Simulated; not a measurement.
# Monolayer SiTe2 (1H type, a generated structure): relaxation and tunnelling images

The task: relax monolayer SiTe2 (1H type, a generated structure) and compute the vacuum tail of its states by energy, as an STM tip samples it.

Method: DFT PBE+D3(BJ), scalar-relativistic, plane waves, PAW.

### Step 1. The system as given

The structure is hexagonal, space group P-6m2 (No. 187). Conventional cell: a = 3.248 Å, b = 3.248 Å, c = 23.050 Å, α = 90.00°, β = 90.00°, γ = 120.00°. Si (site symmetry -6m2) has 6 Te at 2.42 Å as nearest neighbours. Te (site symmetry 3m) has 3 Si at 2.42 Å as nearest neighbours.

Structure file:

```cif
data_structure
_symmetry_space_group_name_H-M 'P-6m2'
_symmetry_Int_Tables_number 187
_cell_length_a 3.2483
_cell_length_b 3.2483
_cell_length_c 23.0495
_cell_angle_alpha 90.000
_cell_angle_beta 90.000
_cell_angle_gamma 120.000
_cell_volume 210.62
loop_
_atom_site_label
_atom_site_type_symbol
_atom_site_symmetry_multiplicity
_atom_site_Wyckoff_symbol
_atom_site_fract_x
_atom_site_fract_y
_atom_site_fract_z
_atom_site_occupancy
Si1 Si 1 b 0.00000 0.00000 0.50000 1
Te1 Te 2 h 0.33333 0.66667 0.56615 1
```

Free-standing sheet.

### Step 2. Relaxing the sheet and its cell in the plane

Input file input.yaml:

```yaml
crystal:
  lattice:
    - [3.24826616, 0.0, 0.0]
    - [-1.62413308, 2.81308101, 0.0]
    - [0.0, 0.0, 23.049542868]
  atoms:
    - { symbol: Si, position: [0.0, 0.0, 0.5] }
    - { symbol: Te, position: [0.33333333, 0.66666667, 0.5661519164] }
    - { symbol: Te, position: [0.33333333, 0.66666667, 0.4338480836] }
basis:
  ecutwfc: 420.0
  fft_grid_basis: typed
kpoints:
  mp_grid: { grid: [12, 12, 1] }
hamiltonian:
  xc: pbe
  dispersion: d3bj
  pseudopotentials: { kind: paw }
scf:
  occupations: { method: gaussian, width: 0.05 }
output:
  forces: true
  eigenvalues: true
  stress: true
efield:
  axis: 3
  dipole_correction: true
  ramp_width: 0.04
relax:
  adjacent_minimum: "off"
  f_tol: 0.02
  max_steps: 60
  cell: { fix: [c, alpha, beta], stress_tol: 0.05 }
```

Started as:

```sh
$ dft run input.yaml --threads 1 --pin off --max-ram 2211MiB --backend cpu --events-out ev --progress --plain --runs-dir out
```

Output, shortened:

```text
Warning: RAYON_NUM_THREADS=1 ignored (pool sized by the plan → 1); use --threads N
[...]
Pseudopotentials: kind: paw
Pseudopotential: Si, paw, valence charge 4, recommended cutoff 420 eV (normal), Si.paw
Pseudopotential: Te, paw, valence charge 16, recommended cutoff 420 eV (normal), Te.paw
Functional definition: PBE
[...]
Crystal: 3 atoms, lattice volume = 210.618 Å³
Basis set: ecut = 420 eV, 4181 PW (Γ), exchange–correlation on 48×48×320 points (8 copies of the dense FFT grid, shifted against one another)
Bands: 22, of which v1, the nominal top of the filled ones, is band 18 counted from 1 (17 counted from 0)
Symmetry: 6 space group operations
k-points: 19 of 144 (time reversal used)
[...]
SCF iter   1: F=—  HF=-14592.677890 eV  |F-HF|=—  |Δ(HF+E_count)|=         —  Δρ=3.17e-3  dr2=7.70e-2  ethr=1.77e-3  p=-0.000 e·Å  D=-3.36e-14 V/Å  ΔV_dip=0.00 eV  dr2_dipole=7.94e-8  V_vac-E_F(+/−)=4.34/4.34 eV  ⟨swp⟩=10.5  Hψ=2842  notcnv=0
[...]
relax step   1: F+E_penalty+E_count = -14592.66386914 eV  Δ(F+E_penalty+E_count) = +0.000e0 eV  max|allowed force component| = 7.553e0 eV/Å  Δτ_max = 0.0000 Å  P = +13.294 GPa  Ω = 210.618 Å³  fix = [c, alpha, beta]  reactions: c +17.517 GPa  (10 SCF iters, dr2 threshold 1.00e-7 eV, accepted)
[...]
SCF converged after 7 iterations
Free energy (F): -14595.818855 eV
[...]
E sigma→0 (E₀):  -14595.816431 eV
Entropy (-TS):   -0.004847 eV (-1.616 meV/atom)
Fermi energy:    -0.287728 eV
Dipole field:    D = 0.000000 V/Å  (p = 0.000000 e·Å, saw-weighted, corrected)
Work function:   Φ+ = 4.7825 eV   Φ− = 4.7825 eV
Levels:          The Fermi level and band energies are counted from a zero that moves with the ramp; work functions are not
[...]
--- Forces (eV/Å), atoms counted from 1 ---
  atom   1  Si     0.00000000    -0.00000000    -0.00000024
  atom   2  Te     0.00000000     0.00000000     0.00200127
  atom   3  Te     0.00000000     0.00000000    -0.00200103
[...]
--- Stress (GPa, compression-positive) ---
        0.011386       0.000000       0.000000
       -0.000000       0.011386      -0.000000
       -0.000000      -0.000000       0.001934
  P = ⅓ Tr σ = 0.0082 GPa (0.082 kbar)
--- Band table (eV; the first three rows and the last of 19) ---
[... band rows left out ...]
[...]
--- Relaxed structure (8 steps of the walk, 8 accepted, 1 SCFs on fresh bases) ---
  F+E_penalty+E_count = -14595.81885505 eV   max|allowed force component| = 2.001e-3 eV/Å   (the final SCF, on the basis selected at the relaxed cell)
  cell:  # Å, volume = 247.8323 Å³
    - [3.523566595665365, 1.1215589248420352e-33, 8.649773361896697e-127]
    - [-1.7617832978326824, 3.0514981837724577, -1.5921156416141047e-127]
    - [6.13783822453816e-126, 2.2391507021714333e-126, 23.049542868]
  atoms:
    - { symbol: Si, position: [3.7007434429898756e-17, 3.2895496857430804e-17, 0.5000000029785019] }
    - { symbol: Te, position: [0.3333333333333334, 0.6666666666666667, 0.5825685079380095] }
    - { symbol: Te, position: [0.3333333333333334, 0.6666666666666667, 0.4174314890834884] }
```

Run time: 77 s. Hardware: 1 thread of Arm Neoverse V2, shared host; peak memory 0.43 GiB.

Step by step:

```
step  energy from step 1 (eV/cell)  largest force component (eV/Å)
   1                        0.0000                          7.5526
   2                       -2.1888                          2.8677
   3                       -2.9610                          1.2988
   4                       -3.1330                          0.2883
   5                       -3.1481                          0.0186
   6                       -3.1512                          0.0406
   7                       -3.1516                          0.0250
   8                       -3.1517                          0.0025
   9                       -3.1550                          0.0020
```

Step 1 is the start. Step 9 repeats the geometry before it on a plane-wave basis chosen anew for that cell, so its energy need not be comparable with the rows above.


|  | before | after | change |
| --- | --- | --- | --- |
| a (Å) | 3.248 | 3.524 | +8.5 % |
| b (Å) | 3.248 | 3.524 | +8.5 % |
| γ (°) | 120.00 | 120.00 | -0.0 % |
| thickness between outer atoms (Å) | 3.050 | 3.806 | +24.8 % |

The cell repeats along c, and a dipole correction in the vacuum removes the field between the copies.

From the log: work function 4.78 eV.

### Step 3. The cell for the images

Clean surface before relaxation. Layers, bottom to top:

```
plane  atoms per cell  height over the lowest (Å)
    1              Te                        0.00
    2              Si                        1.90
    3              Te                        3.81
```

### Step 4. Relaxing the atoms

Input file input.yaml:

```yaml
crystal:
  lattice:
    - [3.5235665957, 0.0, 0.0]
    - [-1.7617832978, 3.0514981838, 0.0]
    - [0.0, 0.0, 23.8063327952]
  atoms:
    - { symbol: Si, position: [0.0, 0.0, 0.5000000043] }
    - { symbol: Te, position: [0.3333333333, 0.6666666667, 0.579943703] }
    - { symbol: Te, position: [0.3333333333, 0.6666666667, 0.420056297] }
basis:
  ecutwfc: 420.0
  fft_grid_basis: typed
kpoints:
  mp_grid: { grid: [9, 9, 1] }
hamiltonian:
  xc: pbe
  dispersion: d3bj
  pseudopotentials: { kind: paw }
scf:
  occupations: { method: gaussian, width: 0.05 }
output:
  forces: true
  eigenvalues: true
efield:
  axis: 3
  dipole_correction: true
  ramp_width: 0.04
relax:
  adjacent_minimum: "off"
  f_tol: 0.04
  max_steps: 40
```

Started as:

```sh
$ dft run input.yaml --threads 1 --pin off --max-ram 2211MiB --backend cpu --events-out ev --progress --plain --runs-dir out
```

Output, shortened:

```text
Warning: RAYON_NUM_THREADS=1 ignored (pool sized by the plan → 1); use --threads N
[...]
[... 4 set-up lines as earlier in the session ...]
[...]
Crystal: 3 atoms, lattice volume = 255.969 Å³
Basis set: ecut = 420 eV, 4993 PW (Γ), exchange–correlation on 48×48×320 points (8 copies of the dense FFT grid, shifted against one another)
Bands: 22, of which v1, the nominal top of the filled ones, is band 18 counted from 1 (17 counted from 0)
[... 1 set-up line as earlier in the session ...]
k-points: 12 of 81 (time reversal used)
[...]
Entropy (-TS):   -0.002385 eV (-0.795 meV/atom)
Fermi energy:    -0.417421 eV
Dipole field:    D = 0.000000 V/Å  (p = 0.000000 e·Å, saw-weighted, corrected)
Work function:   Φ+ = 4.7680 eV   Φ− = 4.7680 eV
Levels:          The Fermi level and band energies are counted from a zero that moves with the ramp; work functions are not
[...]
--- Forces (eV/Å), atoms counted from 1 ---
  atom   1  Si     0.00000000    -0.00000000    -0.00000042
  atom   2  Te    -0.00000000     0.00000000     0.00970131
  atom   3  Te    -0.00000000     0.00000000    -0.00970096
[...]
--- Band table (eV; the first three rows and the last of 12) ---
[... band rows left out ...]
[...]
--- Relaxed structure (3 steps of the walk, 2 accepted, 0 SCFs on fresh bases) ---
  F+E_penalty+E_count = -14595.85104654 eV   max|allowed force component| = 9.701e-3 eV/Å
  atoms:
    - { symbol: Si, position: [6.162975822039155e-33, -2.878355989888597e-17, 0.5000000050678005] }
    - { symbol: Te, position: [0.33333333333333326, 0.6666666666666665, 0.5804803665746376] }
    - { symbol: Te, position: [0.33333333333333326, 0.6666666666666665, 0.4195196326575617] }
```

Wall time 17 s (1 thread of Arm Neoverse V2, shared host); peak memory 0.41 GiB.

The steps of the relaxation:

```csv
step,E - E(step 1) (eV/cell),largest force component (eV/Å)
1,0.0000,0.1164
2,0.0017,0.1785
3,-0.0016,0.0097
```

Step 1 is the start. Step 2 was tried and not accepted.

Read from this run: work function 4.77 eV.

(Part 1 of 2 ends here.)
